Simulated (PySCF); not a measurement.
# KOH (SMILES [OH][K]): CAM-B3LYP/def2-TZVPPD

What is the vertical electron affinity of KOH at CAM-B3LYP/def2-TZVPPD? Input form: a Python script.

The calculation is run with PySCF 2.14.0.

9 further runs of the same task are left out: 4 that didn't finish, 5 set aside as unsound or not needed.

## 1. Starting point

KOH: 3 atoms, total charge 0, spin state singlet. SMILES: `[OH][K]`. The shape is that of a PBE0-D4/def2-TZVP optimisation.

Bond lengths: O1–K2 2.210 Å, O1–H3 0.955 Å. Angles: K2–O1–H3 180.0°.

## 2. The energy at CAM-B3LYP/def2-TZVPPD

start.xyz

```xyz
3

O     -0.368800     0.046800    -0.196900
K      1.559600    -0.315600     0.819400
H     -1.201800     0.204000    -0.635700
```

run.py

```python
# [OH][K]
from pyscf import gto, dft

mol = gto.M(
    atom='start.xyz',
    verbose=3,
    max_memory=1860,
    basis='def2-tzvppd',
)

ks = dft.RKS(mol, xc='cam-b3lyp')
ks.grids.level = 5
ks.conv_tol = 1e-10
ks.kernel()
if not ks.converged:
    ks = ks.newton().run(ks.mo_coeff, ks.mo_occ)

energy = ks.e_tot
print('Final energy', energy)
```

The run is started by

```sh
$ OMP_NUM_THREADS=1 python run.py
```

Log:

```text
converged SCF energy = -675.80488566706
Final energy -675.8048856670601
```

Wall time 25 s (1 thread of Arm Neoverse V1, shared host); peak memory 0.44 GiB.

## 3. The doublet anion, same level

calc.py

```python
from pyscf import gto, dft

mol = gto.Mole()
mol.atom = '''
O   -0.368800   0.046800  -0.196900
K    1.559600  -0.315600   0.819400
H   -1.201800   0.204000  -0.635700
'''
mol.max_memory = 1860
mol.spin = 1
mol.basis = 'def2-tzvppd'
mol.verbose = 3
mol.charge = -1
mol.build()

myscf = dft.UKS(mol)
myscf.xc = 'cam-b3lyp'
myscf.grids.level = 5
myscf.conv_tol = 1e-10
myscf.kernel()
if not myscf.converged:
    myscf = myscf.newton().run(myscf.mo_coeff, myscf.mo_occ)

energy = myscf.e_tot
print(f'total energy: {energy:.8f} hartree')
```

The run is started by

```sh
$ OMP_NUM_THREADS=1 python calc.py
```

Log:

```text
WARN: HOMO -0.0764537655806308 >= LUMO -0.076453765580645

WARN: HOMO 0.111259698196173 >= LUMO 0.111261084094799

converged SCF energy = -675.813903631967  <S^2> = 0.75002625  2S+1 = 2.0000262
total energy: -675.81390363 hartree
```

Run time: 32 s. Hardware: 1 thread of Arm Neoverse V1, shared host; peak memory 0.46 GiB.

## 4. What came out

Level: CAM-B3LYP/def2-TZVPPD.

```
                                         quantity          value
                        singlet KOH: total energy  -675.80489 Eh
                       singlet KOH: dipole moment         7.37 D
                         singlet KOH: HOMO energy       -6.50 eV
                         singlet KOH: LUMO energy       -0.60 eV
                       singlet KOH: HOMO–LUMO gap        5.90 eV
                      doublet anion: total energy  -675.81390 Eh
doublet anion: HOMO energy (highest over α and β)        0.27 eV
 doublet anion: LUMO energy (lowest over α and β)        2.48 eV
                              doublet anion: ⟨S²⟩          0.750
vertical electron affinity (to the doublet anion)       0.245 eV
```

**Reading.** At fixed nuclei the extra electron is bound by 0.25 eV (5.7 kcal/mol). Mulliken charges (singlet KOH) run from -0.88 on O1 to +0.90 on K2; in a basis this large or diffuse they mean little. Mulliken charges (doublet anion) run from -0.99 on O1 to -0.00 on K2; in a basis this large or diffuse they mean little. The HOMO (doublet anion) lies at positive energy, 0.27 eV; only total energies tell whether the electron is bound.
